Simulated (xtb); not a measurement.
**CH3BrGa (SMILES [CH3][Ga][Br]) at GFN2-xTB (GBSA dmso, surface grid normal)**

We compute a geometry optimisation of CH3BrGa. 

The results are computed with xtb 6.7.1.

3 further runs of the same task are left out: 3 set aside as unsound or not needed.

### 1 The structure to begin with

The species is CH3BrGa (6 atoms), meant as a doublet with charge 0. As SMILES, `[CH3][Ga][Br]`. Geometry: optimised at GFN2-xTB. The run starts from this shape.

Bond lengths: C1–Ga2 2.192 Å, Ga2–Br3 2.396 Å, C1–H4 1.089 Å, C1–H5 1.089 Å, C1–H6 1.088 Å. Angles: C1–Ga2–Br3 111.6°, Ga2–C1–H4 109.0°, Ga2–C1–H5 106.7°, Ga2–C1–H6 109.8°, H4–C1–H5 110.4°, H4–C1–H6 110.3°, H5–C1–H6 110.6°.

### 2 A geometry optimisation at GFN2-xTB (GBSA dmso, surface grid normal)

detailed.inp

```
$gbsa
   gbsagrid=normal
$end
```

mol.xyz

```xyz
6
start
C     -0.49064     0.48299    -0.40643
Ga     0.04663    -0.66890     1.37916
Br     2.14370    -1.79486     1.10638
H     -1.29139    -0.03252    -0.93380
H      0.40295     0.53146    -1.02711
H     -0.81125     1.48183    -0.11820
```

On the command line:

```bash
$ xtb mol.xyz --gfn 2 -I detailed.inp -o --uhf 1 --gbsa dmso > out.txt
```

Log:

```text
* xtb version 6.7.1
   ID    Z sym.   atoms
    1    6 C      1
    2   31 Ga     2
    3   35 Br     3
    4    1 H      4-6

           -------------------------------------------------
          |                Calculation Setup                |
           -------------------------------------------------

          program call               : xtb mol.xyz --gfn 2 -I detailed.inp -o --uhf 1 --gbsa dmso
          coordinate file            : mol.xyz
          omp threads                :                     1

           -------------------------------------------------
          |                 G F N 2 - x T B                 |
           -------------------------------------------------

      * Hamiltonian:
        H0-scaling (s, p, d)           1.850000    2.230000    2.230000
        zeta-weighting                 0.500000
      * Dispersion:
        s8                             2.700000
        a1                             0.520000
        a2                             5.000000
        s9                             5.000000
      * Repulsion:
        kExp                           1.500000    1.000000
        rExp                           1.000000
      * Coulomb:
        alpha                          2.000000
        third order                    shell-resolved
        anisotropic                    true
        a3                             3.000000
        a5                             4.000000
        cn-shift                       1.200000
        cn-exp                         4.000000
        max-rad                        5.000000

      * Solvation model:               GBSA
        Solvent                        dmso
        Parameter file                 internal GFN2-xTB/GBSA
        Dielectric constant                4.6680E+01
        Reference state                gsolv [1 M gas/solution]
        Free energy shift                  5.1617E-03 Eh       3.2390E+00 kcal/mol
        Temperature                        2.9815E+02 K
        Density                            1.1000E+00 kg/L
        Solvent mass                       7.8130E+01 g/mol
        Interaction kernel             Still
        Born radius scaling (c1)           1.6395E+00
        Born radii integrator          GBOBC
        Born offset                        2.2292E-03 a0       4.2127E-03 AA
        H-bond correction              true
        Ion screening                  false
        Surface tension                    1.0000E-05 Eh       1.5569E+01 dyn/cm
        Grid points                               230 per atom

          ...................................................
          :                      SETUP                      :
          :.................................................:
          :  # basis functions                  27          :
          :  # atomic orbitals                  25          :
          :  # shells                           11          :
          :  # electrons                        17          :
          :  max. iterations                   250          :
          :  Hamiltonian                  GFN2-xTB          :
          :  restarted?                      false          :
          :  GBSA solvation                   true          :
          :  PC potential                    false          :
          :  electronic temp.          300.0000000     K    :
          :  accuracy                    1.0000000          :
          :  -> integral cutoff          0.2500000E+02      :
          :  -> integral neglect         0.1000000E-07      :
          :  -> SCF convergence          0.1000000E-05 Eh   :
          :  -> wf. convergence          0.1000000E-03 e    :
          :  Broyden damping             0.4000000          :
          :  net charge                          0          :
          :  unpaired electrons                  1          :
          ...................................................

 iter      E             dE          RMSdq      gap      omega  full diag
   1     -9.0168706 -0.901687E+01  0.100E+01    4.16       0.0  T
   2     -9.0278428 -0.109722E-01  0.591E+00    4.62       1.0  T
   3     -9.0285938 -0.751064E-03  0.406E+00    4.22       1.0  T
[... 10 lines of this table left out ...]
  14     -9.0354287 -0.429488E-10  0.246E-04    4.43     166.0  T

   *** convergence criteria satisfied after 14 iterations ***

         #    Occupation            Energy/Eh            Energy/eV
      -------------------------------------------------------------
         1        2.0000           -0.8256324             -22.4666
       ...           ...                  ...                  ...
         3        2.0000           -0.5140015             -13.9867
         4        2.0000           -0.4820283             -13.1167
         5        2.0000           -0.4815947             -13.1049
[... 8 lines of this table left out ...]
        14                          0.0223393               0.6079
       ...                                ...                  ...
        25                          1.5246163              41.4869
      -------------------------------------------------------------
                  HL-Gap            0.1626639 Eh            4.4263 eV
             Fermi-level           -0.3215541 Eh           -8.7499 eV

[... 12 lines left out ...]
         :: total energy              -8.980674977473 Eh    ::
[... 45 lines left out ...]
          :   energy convergence         0.5000000E-05 Eh   :
          :   grad. convergence          0.1000000E-02 Eh/α :
[... 26 lines left out ...]
 * total energy  :    -8.9806750 Eh     change       -0.2558487E-10 Eh
[... 16 lines left out ...]
 * total energy  :    -8.9807869 Eh     change       -0.1119180E-03 Eh
[... 16 lines left out ...]
 * total energy  :    -8.9808663 Eh     change       -0.7937158E-04 Eh
[... 16 lines left out ...]
 * total energy  :    -8.9808706 Eh     change       -0.4357818E-05 Eh
[... 4 lines left out ...]
   *** GEOMETRY OPTIMIZATION CONVERGED AFTER 4 ITERATIONS ***
[... 2 lines left out ...]
 total energy gain   :        -0.0001956 Eh       -0.1228 kcal/mol
[... 15 lines left out ...]
 final structure:
[... 27 lines left out ...]
          |                Final Singlepoint                |
[... 18 lines left out ...]
          :  -> SCF convergence          0.1000000E-05 Eh   :
          :  -> wf. convergence          0.1000000E-03 e    :
[... 10 lines left out ...]
   *** convergence criteria satisfied after 3 iterations ***
[... 16 lines left out ...]
 SCC (total)                   0 d,  0 h,  0 min,  0.006 sec
 SCC setup                      ...        0 min,  0.000 sec (  4.330%)
 Dispersion                     ...        0 min,  0.000 sec (  0.613%)
 classical contributions        ...        0 min,  0.000 sec (  0.239%)
 integral evaluation            ...        0 min,  0.002 sec ( 25.943%)
 iterations                     ...        0 min,  0.001 sec ( 21.734%)
 molecular gradient             ...        0 min,  0.003 sec ( 42.830%)
 printout                       ...        0 min,  0.000 sec (  3.734%)

         :::::::::::::::::::::::::::::::::::::::::::::::::::::
         ::                     SUMMARY                     ::
         :::::::::::::::::::::::::::::::::::::::::::::::::::::
         :: total energy              -8.980870624948 Eh    ::
         :: total w/o Gsasa/hb        -8.972930744490 Eh    ::
         :: gradient norm              0.000439131648 Eh/a0 ::
         :: HOMO-LUMO gap              4.412727399379 eV    ::
         ::.................................................::
         :: SCC energy                -9.035104276153 Eh    ::
         :: -> isotropic ES            0.017857996463 Eh    ::
         :: -> anisotropic ES          0.001563844309 Eh    ::
         :: -> anisotropic XC         -0.006182214235 Eh    ::
         :: -> dispersion             -0.002678060682 Eh    ::
         :: -> Gsolv                  -0.011119527687 Eh    ::
         ::    -> Gelec               -0.003179647230 Eh    ::
         ::    -> Gsasa               -0.012093177112 Eh    ::
         ::    -> Ghb                 -0.001008441491 Eh    ::
         ::    -> Gshift               0.005161738145 Eh    ::
         :: repulsion energy           0.054233651206 Eh    ::
         :: add. restraining           0.000000000000 Eh    ::
         :: total charge               0.000000000000 e     ::
         :::::::::::::::::::::::::::::::::::::::::::::::::::::

           -------------------------------------------------
          |                Property Printout                |
           -------------------------------------------------

    * Orbital Energies and Occupations

         #    Occupation            Energy/Eh            Energy/eV
      -------------------------------------------------------------
         1        2.0000           -0.8229045             -22.3924
         2        2.0000           -0.5899104             -16.0523
         3        2.0000           -0.5123273             -13.9411
[... 16 lines of this table left out ...]
        20                          0.1350899               3.6760
       ...                                ...                  ...
        25                          1.4121160              38.4256
      -------------------------------------------------------------
                  HL-Gap            0.1621647 Eh            4.4127 eV
             Fermi-level           -0.3214760 Eh           -8.7478 eV

     #   Z          covCN         q      C6AA      α(0)
     1   6 C        3.559    -0.194    25.385     7.349
     2  31 Ga       1.589     0.237   218.495    33.526
     3  35 Br       0.805    -0.303   193.218    22.411
     4   1 H        0.925     0.086     1.923     2.168
     5   1 H        0.925     0.086     1.921     2.167
     6   1 H        0.925     0.088     1.895     2.153

 Mol. C6AA /au·bohr⁶  :       1399.426601
 Mol. C8AA /au·bohr⁸  :      93040.539575
 Mol. α(0) /au        :         69.774835

Wiberg/Mayer (AO) data.
largest (>0.10) Wiberg bond orders for each atom

 ---------------------------------------------------------------------------
     #   Z sym  total        # sym  WBO       # sym  WBO       # sym  WBO
 ---------------------------------------------------------------------------
     1   6 C    3.774 --     6 H    0.938     4 H    0.937     5 H    0.936
                             2 Ga   0.822     3 Br   0.141
     2  31 Ga   2.048 --     3 Br   1.066     1 C    0.822
     3  35 Br   1.213 --     2 Ga   1.066     1 C    0.141
     4   1 H    0.993 --     1 C    0.937
     5   1 H    0.993 --     1 C    0.936
     6   1 H    0.992 --     1 C    0.938
 ---------------------------------------------------------------------------

Topologies differ in total number of bonds
Writing topology from bond orders to xtbtopo.mol

molecular dipole:
                 x           y           z       tot (Debye)
 q only:       -1.322       0.890      -0.206
   full:       -2.350       1.378       0.054       6.926
molecular quadrupole (traceless):
                xx          xy          yy          xz          yz          zz
 q only:       -3.548       6.134      -0.703      -3.666       2.018       4.251
  q+dip:       -9.762      13.222      -1.154      -6.045       2.108      10.916
   full:      -10.174      14.877      -0.549      -6.274       3.353      10.723

           -------------------------------------------------
          |                Geometry Summary                 |
           -------------------------------------------------

      molecular mass/u    :      164.6611520
   center of mass at/Å    :        1.0186462      -1.1119887       1.0826118
  moments of inertia/u·Å² :        0.4691338E+02   0.3012564E+03   0.3449350E+03
rotational constants/cm⁻¹ :        0.3593352E+00   0.5595776E-01   0.4887192E-01

 * 3 selected distances

     #   Z          #   Z                                           value/Å
     1   6 C        4   1 H                                       1.0884666
     1   6 C        5   1 H                                       1.0889882 (max)
     1   6 C        6   1 H                                       1.0877914 (min)

 * 1 distinct bonds (by element types)

   Z      Z             #   av. dist./Å        max./Å        min./Å
   1 H    6 C           3     1.0884154     1.0889882     1.0877914

optimized geometry written to: xtbopt.xyz

           -------------------------------------------------
          | TOTAL ENERGY               -8.980870624948 Eh   |
          | GRADIENT NORM               0.000439131648 Eh/α |
          | HOMO-LUMO GAP               4.412727399379 eV   |
           -------------------------------------------------

------------------------------------------------------------------------
------------------------------------------------------------------------
 total:
 * wall-time:     0 d,  0 h,  0 min,  0.094 sec
 *  cpu-time:     0 d,  0 h,  0 min,  0.086 sec
 * ratio c/w:     0.920 speedup
 SCF:
 * wall-time:     0 d,  0 h,  0 min,  0.019 sec
 *  cpu-time:     0 d,  0 h,  0 min,  0.017 sec
 * ratio c/w:     0.889 speedup
 ANC optimizer:
 * wall-time:     0 d,  0 h,  0 min,  0.044 sec
 *  cpu-time:     0 d,  0 h,  0 min,  0.044 sec
 * ratio c/w:     1.000 speedup
```

Standard error:

```text
normal termination of xtb
```

It also wrote xtbopt.xyz:

```text
6
 energy: -8.980870624948 gnorm: 0.000439131648 xtb: 6.7.1
C           -0.49404590652214        0.49002855624959       -0.41567642416077
Ga           0.03644981838797       -0.66251907879553        1.37840668442069
Br           2.16314604505232       -1.81211553374284        1.11692301598422
H           -1.28960625111037       -0.03877705467791       -0.93741177864387
H            0.40556404452659        0.54056211942406       -1.02726736396877
H           -0.82150775033437        1.48282099154264       -0.11497413363150
```

Wall time 0.2 s (1 thread of Intel Xeon at 2.50GHz (Skylake/Cascade Lake), shared host).

Step by step:

```tsv
step	energy from the first frame kept (eV)
0	0.0000
1	-0.0030
2	-0.0052
3	-0.0053
```

After the run. Bond lengths: C1–Ga2 2.197 Å, Ga2–Br3 2.432 Å, C1–H4 1.088 Å, C1–H5 1.089 Å, C1–H6 1.088 Å. Angles: C1–Ga2–Br3 111.8°, Ga2–C1–H4 108.2°, Ga2–C1–H5 106.5°, Ga2–C1–H6 109.0°, H4–C1–H5 110.9°, H4–C1–H6 110.8°, H5–C1–H6 111.2°.

### 3 What came out

At GFN2-xTB (GBSA dmso, surface grid normal):

| quantity | value |
| --- | --- |
| total energy at the end | -8.98087 Eh |
| dipole moment | 6.93 D |
| HOMO energy (partly filled) | -9.42 eV |
| LUMO energy | -5.01 eV |
| dispersion energy | -7.03 kJ/mol |
| solvent term in the energy | -29.2 kJ/mol |
| mean polarisability (D4 model) | 69.8 bohr³ |

**Reading.** At the final geometry: Bond lengths: C1–Ga2 2.197 Å, Ga2–Br3 2.432 Å, C1–H4 1.088 Å, C1–H5 1.089 Å, C1–H6 1.088 Å. Angles: C1–Ga2–Br3 111.8°, Ga2–C1–H4 108.2°, Ga2–C1–H5 106.5°, Ga2–C1–H6 109.0°, H4–C1–H5 110.9°, H4–C1–H6 110.8°, H5–C1–H6 111.2°. The optimisation took 4 steps and changed the energy by -0.005 eV. Mulliken charges run from -0.30 on Br3 to +0.24 on Ga2.
